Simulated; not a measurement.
# Li19Mg8, Li37Mg16 defect cell: relaxing cell and atoms and relaxing the atoms, part 4 of 4

Aim: for Li19Mg8, Li37Mg16 defect cell, 5 runs in a chain (relaxing cell and atoms and relaxing the atoms).

DFT PBE, scalar-relativistic, plane waves, PAW. Earlier steps stand in the parts before.

## (7) The runs side by side

The summary covers parts 1 to 4.

```
step                system  energy above the lowest (eV)  gap on the mesh (eV)     time
   2               Li19Mg8                           n/a                  0.00   12 min
   3  Li37Mg16 defect cell                         0.000                  0.00  8.1 min
   4  Li37Mg16 defect cell                         0.111                  0.00  7.4 min
   5  Li37Mg16 defect cell                         0.023                  0.00  7.9 min
   6  Li37Mg16 defect cell                         0.013                  0.00  9.7 min
```

Energies compare only among runs of one formula, size, charge, level and basis; each such set counts from its lowest member.

```
            quantity                                                                         value
relaxed cell, step 2  a = 10.329 Å, b = 10.329 Å, c = 10.329 Å, α = 90.00°, β = 90.00°, γ = 90.00°
```

**Reading.** The values hold for the settings typed; their convergence was not tested in this session.

Wall times: PBE relaxation (4 runs, 53 atoms), 7.4 to 9.7 min each; PBE cell relaxation (54 atoms), 12 min. They ran on 4 threads of Intel Xeon 6975P-C (Granite Rapids). Launch command: `dft run input.yaml --threads 4 --pin off --max-ram 14336MiB --backend cpu --events-out ev --progress --plain --runs-dir out`. This isn't a like-for-like benchmark. The hosts were shared with other jobs. The program was a development build.
